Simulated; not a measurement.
# TiHg2: one candidate structure, part 2 of 2

Where does TiHg2 go from the start given, fluorite type (Fm-3m, No. 225)?

DFT r2SCAN, scalar-relativistic, plane waves, PAW. The steps go on from the part before.

### 4 Full relaxation

input.yaml reads:

```yaml
crystal:
  lattice:
    - [0.0, 3.2253460201, 3.2253460201]
    - [3.2253460201, 0.0, 3.2253460201]
    - [3.2253460201, 3.2253460201, 0.0]
  atoms:
    - { symbol: Ti, position: [0.0, 0.0, 0.0] }
    - { symbol: Hg, position: [0.25, 0.25, 0.25] }
    - { symbol: Hg, position: [0.75, 0.75, 0.75] }
basis:
  ecutwfc: 500
kpoints:
  mp_grid: { grid: [12, 12, 12] }
hamiltonian:
  xc: r2scan
scf:
  occupations: { method: gaussian, width: 0.1 }
output:
  forces: true
  stress: true
  eigenvalues: true
relax:
  adjacent_minimum: "off"
  f_tol: 0.01
  max_steps: 80
  cell: { stress_tol: 0.05 }
```

Launch:

```
$ dft run input.yaml --threads 1 --pin off --max-ram 2560MiB --backend cpu --events-out ev --progress --plain --runs-dir out
```

Standard output:

```text
Warning: RAYON_NUM_THREADS=1 ignored (pool sized by the plan → 1); use --threads N
Engine: dft, aarch64-unknown-linux-gnu
Pseudopotentials: kind: paw
Pseudopotential: Ti, paw, valence charge 12, recommended cutoff 500 eV (meta_gga), Ti.paw
Pseudopotential: Hg, paw, valence charge 20, recommended cutoff 500 eV (meta_gga), Hg.paw
Functional definition: r2SCAN
  parameter k0 = 0.174
  parameter k1 = 0.065
  parameter a1 = 4.9479
  exchange = r2scan_x(k0 = k0, k1 = k1, a1 = a1)
  correlation = r2scan_c
Crystal: 3 atoms, lattice volume = 67.106 Å³
Basis set: ecut = 500 eV, 1687 PW (Γ), exchange–correlation on 144×144×144 points (64 copies of the dense FFT grid, shifted against one another)
Bands: 32, of which v1, the nominal top of the filled ones, is band 26 counted from 1 (25 counted from 0)
Symmetry: 48 space group operations
Space group: Fm-3m (ITA 225), of the structure as read, at distance tolerance 4.1e-5 Å
k-points: 72 of 1728
Non-local potential: Ti, projectors of the file, l = 0: 3, l = 1: 2, l = 2: 3, l = 3: 1
Non-local potential: Hg, projectors of the file, l = 0: 3, l = 1: 2, l = 2: 2, l = 3: 1
PAW form: soft (Blöchl's): semilocal exchange-correlation on the pseudo side does not see the compensation charge
PAW frozen core: Ti, regenerated for the run's functional (the file was generated under x = pbe(κ = 0.804, μ = 0.2195149727645171), c = pbe(β = 0.06672455060314922))
PAW frozen core: Hg, regenerated for the run's functional (the file was generated under x = pbe(κ = 0.804, μ = 0.2195149727645171), c = pbe(β = 0.06672455060314922))
PAW one-centre angular grid: Ti, 590 points (default); XC on 160 Gauss nodes
PAW one-centre angular grid: Hg, 590 points (default); XC on 160 Gauss nodes
Initial density: superposition of atomic densities (neutral atoms: chi_scale 0, normalization atom), corrected by the library's trained network
Initial wavefunctions: pseudopotential atomic-orbital guess
Functional: x = r2scan, c = r2scan; τ floored in thin density (d = 2e-4 eV/Å³)
SCF iter   1: F=—  HF=-30159.256194 eV  |F-HF|=—  |Δ(HF+E_count)|=         —  Δρ=1.91e-2  dr2=4.10e-1  dr2_τ=2.34e-2  ethr=1.77e-3  ⟨swp⟩=5.4  Hψ=8047  notcnv=0
preconditioner: auto → LDOS  [metal: Δε(μ)=0.012 eV  Ē_g=8.835 eV  σ=0.100 eV  W_gap=0.07  n_scr=14 (ndim 8)  ℏωp=24.0 eV  f_vac=0.042  D(μ)=2.39/eV (n_scr^D=14)  β→1.0]
SCF iter   2: F=—  HF=-30159.238791 eV  |F-HF|=—  |Δ(HF+E_count)|=   1.74e-2  Δρ=7.19e-3  dr2=2.59e-2  dr2_τ=1.35e-2  ethr=7.88e-4  ⟨swp⟩=2.9  Hψ=4286  notcnv=0  defer=86
SCF iter   3: F=—  HF=-30159.243094 eV  |F-HF|=—  |Δ(HF+E_count)|=   4.30e-3  Δρ=2.69e-3  dr2=7.40e-3  dr2_τ=4.21e-4  ethr=4.99e-5  ⟨swp⟩=2.0  Hψ=3859  notcnv=0  defer=86
SCF iter   4: F=—  HF=-30159.242447 eV  |F-HF|=—  |Δ(HF+E_count)|=   6.47e-4  Δρ=1.14e-3  dr2=1.21e-3  dr2_τ=4.16e-5  ethr=1.42e-5  ⟨swp⟩=2.0  Hψ=3117  notcnv=0  defer=86
SCF iter   5: F=—  HF=-30159.242300 eV  |F-HF|=—  |Δ(HF+E_count)|=   1.48e-4  Δρ=1.02e-4  dr2=6.34e-6  dr2_τ=7.52e-7  ethr=2.33e-6  ⟨swp⟩=1.9  Hψ=2630  notcnv=0  defer=86
SCF iter   6: F=—  HF=-30159.242304 eV  |F-HF|=—  |Δ(HF+E_count)|=   3.96e-6  Δρ=2.47e-5  dr2=4.86e-7  dr2_τ=1.16e-8  ethr=1.22e-8  ⟨swp⟩=2.0  Hψ=3476  notcnv=0  defer=86
SCF iter   7: F=-30159.242304 eV  HF=-30159.242304 eV  |F-HF|=2.40e-10  |Δ(HF+E_count)|=   3.32e-7  Δρ=3.58e-6  dr2=4.87e-9  dr2_τ=5.18e-10  ethr=1.92e-10  ⟨swp⟩=9.8  Hψ=9306  notcnv=0
SCF 1 converged in 7 iterations: F = -30159.242304 eV  dr2 = 4.87e-9
relax step   1: F+E_penalty+E_count = -30159.24230401 eV  Δ(F+E_penalty+E_count) = +0.000e0 eV  max|allowed force component| = 2.159e-17 eV/Å  Δτ_max = 0.0000 Å  P = +0.127 GPa  Ω = 67.106 Å³  (7 SCF iters, dr2 threshold 1.00e-7 eV, accepted)
Crystal: 3 atoms, lattice volume = 67.309 Å³
Initial density: handed on by an earlier stage of this run
Initial wavefunctions: those handed on with the density
iter 1 solved again at ethr=2.21e-7 eV; its pass at ethr=3.10e-3 eV (dr2=1.15e-4 eV) is discarded
SCF iter   1: F=—  HF=-30159.241430 eV  |F-HF|=—  |Δ(HF+E_count)|=         —  Δρ=3.43e-4  dr2=1.41e-4  dr2_τ=6.25e-4  ethr=2.21e-7  ⟨swp⟩=2.0  Hψ=9908  notcnv=0
preconditioner: auto → LDOS  [metal: Δε(μ)=0.008 eV  Ē_g=8.516 eV  σ=0.100 eV  W_gap=0.04  n_scr=14 (ndim 8)  ℏωp=23.9 eV  f_vac=0.042  D(μ)=2.60/eV (n_scr^D=14)  β→1.0]
SCF iter   2: F=—  HF=-30159.242224 eV  |F-HF|=—  |Δ(HF+E_count)|=   7.95e-4  Δρ=4.20e-4  dr2=1.13e-4  dr2_τ=1.08e-5  ethr=2.21e-7  ⟨swp⟩=2.0  Hψ=4025  notcnv=0
SCF iter   3: F=—  HF=-30159.242199 eV  |F-HF|=—  |Δ(HF+E_count)|=   2.51e-5  Δρ=1.33e-4  dr2=1.98e-5  dr2_τ=3.71e-7  ethr=2.18e-7  ⟨swp⟩=2.0  Hψ=3057  notcnv=0
SCF iter   4: F=—  HF=-30159.242204 eV  |F-HF|=—  |Δ(HF+E_count)|=   5.23e-6  Δρ=7.76e-5  dr2=4.86e-6  dr2_τ=2.86e-7  ethr=3.81e-8  ⟨swp⟩=3.0  Hψ=3625  notcnv=0
SCF iter   5: F=—  HF=-30159.242204 eV  |F-HF|=—  |Δ(HF+E_count)|=   5.44e-7  Δρ=1.39e-5  dr2=1.26e-7  dr2_τ=9.42e-9  ethr=9.34e-9  ⟨swp⟩=1.9  Hψ=2446  notcnv=0
SCF iter   6: F=-30159.242204 eV  HF=-30159.242204 eV  |F-HF|=6.58e-9  |Δ(HF+E_count)|=   5.11e-9  Δρ=3.44e-6  dr2=8.51e-9  dr2_τ=2.09e-10  ethr=7.75e-11  ⟨swp⟩=4.1  Hψ=7325  notcnv=0
SCF 2 converged in 6 iterations: F = -30159.242204 eV  dr2 = 8.51e-9
relax step   2: F+E_penalty+E_count = -30159.24220366 eV  Δ(F+E_penalty+E_count) = +1.004e-4 eV  max|allowed force component| = 5.127e-17 eV/Å  Δτ_max = 0.0000 Å  P = -0.111 GPa  Ω = 67.309 Å³  energy of the carried Pulay correction = -1.101e-4 eV  (6 SCF iters, dr2 threshold 4.03e-8 eV, accepted)
Crystal: 3 atoms, lattice volume = 67.214 Å³
iter 1 solved again at ethr=4.89e-8 eV; its pass at ethr=3.10e-3 eV (dr2=2.54e-5 eV) is discarded
SCF iter   1: F=—  HF=-30159.242122 eV  |F-HF|=—  |Δ(HF+E_count)|=         —  Δρ=1.60e-4  dr2=3.10e-5  dr2_τ=1.36e-4  ethr=4.89e-8  ⟨swp⟩=2.0  Hψ=9874  notcnv=0
preconditioner: auto → LDOS  [metal: Δε(μ)=0.008 eV  Ē_g=8.515 eV  σ=0.100 eV  W_gap=0.05  n_scr=14 (ndim 8)  ℏωp=24.0 eV  f_vac=0.042  D(μ)=2.59/eV (n_scr^D=14)  β→1.0]
SCF iter   2: F=—  HF=-30159.242294 eV  |F-HF|=—  |Δ(HF+E_count)|=   1.72e-4  Δρ=1.91e-4  dr2=2.34e-5  dr2_τ=2.26e-6  ethr=4.89e-8  ⟨swp⟩=2.0  Hψ=4014  notcnv=0
SCF iter   3: F=—  HF=-30159.242288 eV  |F-HF|=—  |Δ(HF+E_count)|=   5.66e-6  Δρ=5.26e-5  dr2=3.64e-6  dr2_τ=6.71e-8  ethr=4.51e-8  ⟨swp⟩=2.2  Hψ=3560  notcnv=0
SCF iter   4: F=—  HF=-30159.242288 eV  |F-HF|=—  |Δ(HF+E_count)|=   1.81e-7  Δρ=2.93e-5  dr2=6.72e-7  dr2_τ=4.49e-8  ethr=6.99e-9  ⟨swp⟩=2.0  Hψ=2480  notcnv=0
SCF iter   5: F=-30159.242288 eV  HF=-30159.242288 eV  |F-HF|=1.27e-8  |Δ(HF+E_count)|=   6.99e-8  Δρ=5.72e-6  dr2=2.10e-8  dr2_τ=1.37e-9  ethr=5.91e-11  ⟨swp⟩=3.3  Hψ=8752  notcnv=0
SCF 3 converged in 5 iterations: F = -30159.242288 eV  dr2 = 2.10e-8
relax step   3: F+E_penalty+E_count = -30159.24228794 eV  Δ(F+E_penalty+E_count) = -8.429e-5 eV  max|allowed force component| = 1.203e-16 eV/Å  Δτ_max = 0.0000 Å  P = -0.000 GPa  Ω = 67.214 Å³  energy of the carried Pulay correction = -5.873e-5 eV  (5 SCF iters, dr2 threshold 3.07e-8 eV, accepted)
Initial wavefunctions: pseudopotential atomic-orbital guess (no wavefunctions were taken with the density)
iter 1 solved again at ethr=5.07e-8 eV; its pass at ethr=3.10e-3 eV (dr2=2.64e-5 eV) is discarded
SCF iter   1: F=—  HF=-30159.242347 eV  |F-HF|=—  |Δ(HF+E_count)|=         —  Δρ=7.08e-6  dr2=2.37e-8  dr2_τ=2.41e-8  ethr=5.07e-8  ⟨swp⟩=3.5  Hψ=13846  notcnv=0
preconditioner: auto → LDOS  [metal: Δε(μ)=0.008 eV  Ē_g=8.518 eV  σ=0.100 eV  W_gap=0.04  n_scr=14 (ndim 8)  ℏωp=24.0 eV  f_vac=0.042  D(μ)=2.59/eV (n_scr^D=14)  β→1.0]
SCF iter   2: F=—  HF=-30159.242356 eV  |F-HF|=—  |Δ(HF+E_count)|=   9.20e-6  Δρ=4.62e-6  dr2=1.25e-8  dr2_τ=1.83e-9  ethr=4.55e-11  ⟨swp⟩=2.8  Hψ=4401  notcnv=0
SCF iter   3: F=—  HF=-30159.242356 eV  |F-HF|=—  |Δ(HF+E_count)|=   3.93e-9  Δρ=8.33e-7  dr2=2.92e-10  dr2_τ=7.46e-11  ethr=2.40e-11  ⟨swp⟩=2.0  Hψ=3863  notcnv=0
SCF iter   4: F=-30159.242356 eV  HF=-30159.242356 eV  |F-HF|=2.18e-11  |Δ(HF+E_count)|=  2.91e-11  Δρ=1.34e-7  dr2=6.82e-12  dr2_τ=7.84e-13  ethr=1.00e-12  ⟨swp⟩=4.8  Hψ=11648  notcnv=0
SCF 4 converged in 4 iterations: F = -30159.242356 eV  dr2 = 6.82e-12
relax step   4: F+E_penalty+E_count = -30159.24235598 eV  Δ(F+E_penalty+E_count) = -6.804e-5 eV  max|allowed force component| = 8.018e-17 eV/Å  Δτ_max = 0.0000 Å  P = +0.000 GPa  Ω = 67.214 Å³  stress off target by 2.24e-4 GPa  SCF on the basis re-selected at this cell (its energy is not comparable with the rows above)  (4 SCF iters)
basis re-selected at this cell: Δ(F+E_penalty+E_count) = -6.804e-5 eV, ΔP = +0.001 GPa vs the last step (what re-selecting the basis moved, of the pressure what is left beyond the Pulay correction that the steps carried, after the strain that the cell walked since its last selection, with what the two solves' SCF thresholds leave and, on support functions, any second-order correction that the steps lacked; it is no measure of the basis error at this ecutwfc). This SCF's stress stands 2.24e-4 GPa from its target on what of the cell is left free (relax.cell.stress_tol is 5.00e-2 GPa) and its largest allowed force component is 8.02e-17 eV/Å (relax.f_tol is 1.00e-2 eV/Å): within both
SCF converged after 4 iterations
Free energy (F): -30159.242356 eV
Harris-Foulkes:  -30159.242356 eV  (|F-HF|=2.18e-11)
Internal energy: -30159.229397 eV  (E = F + TS)
E sigma→0 (E₀):  -30159.235877 eV
Entropy (-TS):   -0.012959 eV (-4.320 meV/atom)
Fermi energy:    13.844938 eV
--- Per-component energies (eV) ---
  E_band       = -1048.032193
  E_kinetic    = 1480.297449
  E_local      = -6329.875236  (includes V_loc(G=0)·N_el)
  E_nonlocal   = 151.744942
  E_hartree    = 2706.553311
  E_xc         = -510.842401
  E_vxc        = -715.385437  (∫ρ·V_xc dr)
  E_paw        = -20997.099605  (= ΣΔE_a)
  E_vpaw       = -1097.841246  (= ΣTr[D̂ρ^β])
  E_aug_tail   = 0.000823  (compensation charges beyond the density's cutoff)
  E_vtau       = 49.919803  (kinetic-family band-sum trace: ∫τ·v_τ [+ j·A + Jᵃ·Aᵃ] dr)
  E_ewald      = -6659.457367
  E_core_change = -0.551313  (= ΣΔE_core)
  E_smearing   = -0.012959  (= −TS)
  E_closure    = 0.000000  (closes the sum)
  Σ components = -30159.242356   (vs F -30159.242356, Δ=0.00e0)
--- Forces (eV/Å), atoms counted from 1 ---
  atom   1  Ti    -0.00000000    -0.00000000     0.00000000
  atom   2  Hg    -0.00000000     0.00000000     0.00000000
  atom   3  Hg     0.00000000    -0.00000000    -0.00000000
  max |Σ_I F_I| component: 7.86e-17 eV/Å
--- Stress (GPa, compression-positive) ---
        0.000224      -0.000000       0.000000
       -0.000000       0.000224      -0.000000
        0.000000      -0.000000       0.000224
  P = ⅓ Tr σ = 0.0002 GPa (0.002 kbar)
--- Band table (eV; the first three rows and the last of 72) ---
  k-point 0: bands = ["-104.0013", "-104.0000", "-51.8009", "-51.8009", "-51.8009", "-51.7837", "-51.7837", "-51.7837", "-46.0565", "-21.2770", "-21.2770", "-21.2770", "4.8357", "5.2341", "5.2341", "5.6257", "5.6257", "5.6257", "6.6177", "6.6177", "6.6177", "7.2797", "7.2797", "12.8839", "12.8839", "12.8839", "14.9997", "14.9997", "15.2966", "19.9278", "19.9278", "19.9278"]
  k-point 1: bands = ["-104.0013", "-104.0000", "-51.8007", "-51.8007", "-51.8007", "-51.7840", "-51.7839", "-51.7839", "-46.0564", "-21.2773", "-21.2770", "-21.2770", "4.9221", "5.2623", "5.2623", "5.6298", "5.6428", "5.6428", "6.6019", "6.6019", "6.6142", "7.2316", "7.2316", "12.4774", "12.9458", "12.9458", "14.9706", "14.9706", "15.6364", "19.2775", "19.7244", "19.7244"]
  k-point 2: bands = ["-104.0012", "-104.0001", "-51.7999", "-51.7998", "-51.7998", "-51.7850", "-51.7848", "-51.7848", "-46.0562", "-21.2781", "-21.2769", "-21.2769", "5.1704", "5.3454", "5.3454", "5.6521", "5.6931", "5.6931", "6.5551", "6.5551", "6.6014", "7.0967", "7.0967", "11.6457", "13.1133", "13.1133", "14.8987", "14.8987", "16.1239", "18.4021", "19.2780", "19.2780"]
  k-point 71: bands = ["-104.0007", "-104.0007", "-51.8041", "-51.8034", "-51.7924", "-51.7924", "-51.7815", "-51.7814", "-46.0551", "-21.2797", "-21.2797", "-21.2768", "5.4951", "5.4951", "5.6583", "5.8082", "6.2053", "6.2053", "6.3204", "6.4001", "6.4001", "6.5401", "9.7063", "9.7063", "11.9762", "11.9820", "14.5973", "14.5973", "14.6814", "14.9391", "15.6687", "20.4073"]
--- Relaxed structure (3 steps of the walk, 3 accepted, 1 SCFs on fresh bases) ---
  F+E_penalty+E_count = -30159.24235598 eV   max|allowed force component| = 8.018e-17 eV/Å   (the final SCF, on the basis selected at the relaxed cell)
  cell:  # Å, volume = 67.2138 Å³
    - [2.420301715625405e-34, 3.22707788471212, 3.22707788471212]
    - [3.22707788471212, -1.910764512335846e-34, 3.22707788471212]
    - [3.22707788471212, 3.22707788471212, -2.0381488131582358e-34]
  atoms:
    - { symbol: Ti, position: [-7.150450394306697e-35, 7.357784947240562e-35, 4.1700161958823755e-35] }
    - { symbol: Hg, position: [0.25, 0.25, 0.25] }
    - { symbol: Hg, position: [0.75, 0.75, 0.75] }
```

Wall time 77 s (1 thread of Arm Neoverse V1, shared host); peak memory 0.66 GiB.

Relaxation path:

| step | E - E(step 1) (eV/cell) | largest force component (eV/Å) | pressure (GPa) | volume (Å³) |
| --- | --- | --- | --- | --- |
| 1 | 0.0000 | 0.0000 | 0.13 | 67.11 |
| 2 | 0.0001 | 0.0000 | -0.11 | 67.31 |
| 3 | 0.0000 | 0.0000 | 0.00 | 67.21 |
| 4 | -0.0001 | 0.0000 | 0.00 | 67.21 |

Step 1 is the start. Step 4 repeats the geometry before it on a plane-wave basis chosen anew for that cell, so its energy need not be comparable with the rows above.

Lengths and angles in the start's conventional setting:

|  | before | after | change |
| --- | --- | --- | --- |
| a (Å) | 6.451 | 6.454 | +0.1 % |
| b (Å) | 6.451 | 6.454 | +0.1 % |
| c (Å) | 6.451 | 6.454 | +0.1 % |
| volume (Å³/atom) | 22.37 | 22.40 | +0.2 % |
| shortest distance (Å) | 2.793 | 2.795 | +0.1 % |
| space group (0.01 Å) | Fm-3m | Fm-3m | same |

Forces and stress were held to the start's 48 operations: a distortion of lower symmetry was not tested.

### 5 Changing settings: occupations.width 0.05

input.yaml reads:

```yaml
crystal:
  lattice:
    - [0.0, 3.2270778847, 3.2270778847]
    - [3.2270778847, 0.0, 3.2270778847]
    - [3.2270778847, 3.2270778847, 0.0]
  atoms:
    - { symbol: Ti, position: [0.0, 0.0, 0.0] }
    - { symbol: Hg, position: [0.25, 0.25, 0.25] }
    - { symbol: Hg, position: [0.75, 0.75, 0.75] }
basis:
  ecutwfc: 500
kpoints:
  mp_grid: { grid: [12, 12, 12] }
hamiltonian:
  xc: r2scan
scf:
  occupations: { method: gaussian, width: 0.05 }
output:
  forces: true
  eigenvalues: true
  stress: true
```

Launch:

```
$ dft run input.yaml --threads 1 --pin off --max-ram 2560MiB --backend cpu --events-out ev --progress --plain --runs-dir out
```

Standard output, cut to the lines that bear on the results:

```text
Warning: RAYON_NUM_THREADS=1 ignored (pool sized by the plan → 1); use --threads N
[...]
[... 4 set-up lines as earlier in the session ...]
[...]
Crystal: 3 atoms, lattice volume = 67.214 Å³
Basis set: ecut = 500 eV, 1687 PW (Γ), exchange–correlation on 144×144×144 points (64 copies of the dense FFT grid, shifted against one another)
Bands: 32, of which v1, the nominal top of the filled ones, is band 26 counted from 1 (25 counted from 0)
[... 2 set-up lines as earlier in the session ...]
k-points: 72 of 1728
[...]
SCF iter   1: F=—  HF=-30159.252049 eV  |F-HF|=—  |Δ(HF+E_count)|=         —  Δρ=1.92e-2  dr2=4.12e-1  dr2_τ=2.34e-2  ethr=1.77e-3  ⟨swp⟩=6.0  Hψ=8180  notcnv=0
[...]
SCF iter   7: F=-30159.237506 eV  HF=-30159.237506 eV  |F-HF|=3.91e-9  |Δ(HF+E_count)|=   3.70e-7  Δρ=3.32e-6  dr2=5.49e-9  dr2_τ=3.81e-10  ethr=1.92e-10  ⟨swp⟩=9.6  Hψ=9263  notcnv=0
[...]
SCF converged after 7 iterations
Free energy (F): -30159.237506 eV
[...]
E sigma→0 (E₀):  -30159.235870 eV
Entropy (-TS):   -0.003273 eV (-1.091 meV/atom)
Fermi energy:    13.844845 eV
[...]
--- Forces (eV/Å), atoms counted from 1 ---
  atom   1  Ti    -0.00000000     0.00000000     0.00000000
  atom   2  Hg    -0.00000000     0.00000000    -0.00000000
  atom   3  Hg    -0.00000000    -0.00000000     0.00000000
[...]
--- Stress (GPa, compression-positive) ---
       -0.015142      -0.000000      -0.000000
       -0.000000      -0.015142       0.000000
        0.000000      -0.000000      -0.015142
  P = ⅓ Tr σ = -0.0151 GPa (-0.151 kbar)
--- Band table (eV; the first three rows and the last of 72) ---
[...]
```

Run time: 20 s. Hardware: 1 thread of Arm Neoverse V1, shared host; peak memory 0.64 GiB.

| run | ending | energy change | pressure (GPa) | gap (eV) | force (eV/Å) | cycles | time |
| --- | --- | --- | --- | --- | --- | --- | --- |
| step 4 | converged | 0 | 0.0 | 0.00 | 0.00 | - | 77 s |
| variant | converged | 0.0 meV/atom (σ→0) | 0.0 | 0.00 | 0.00 | 7 | 20 s |

Changing the smearing leaves the energy as it was (0.0 meV/atom).

### 6 Results

The summary covers parts 1 to 2. Changes of volume or cell count from the first structure of part 1.

Formation energies count from the elements, computed with the same settings in runs not shown here.

| quantity | value |
| --- | --- |
| cell (conventional) | a = 6.454 Å, b = 6.454 Å, c = 6.454 Å, α = 90.00°, β = 90.00°, γ = 90.00° |
| space group | Fm-3m (No. 225) |
| volume | 22.40 Å³/atom |
| gap on the mesh | none (metal) |
| formation energy from the elements | +0.258 eV/atom |

**Reading.** The space group stayed Fm-3m, and from the first guess the volume went from 21.10 to 22.40 Å³/atom. The formation energy of +0.26 eV/atom is positive, so the elements lie lower than this structure; another structure of the compound can lie lower. Spin-orbit coupling is left out for Hg.
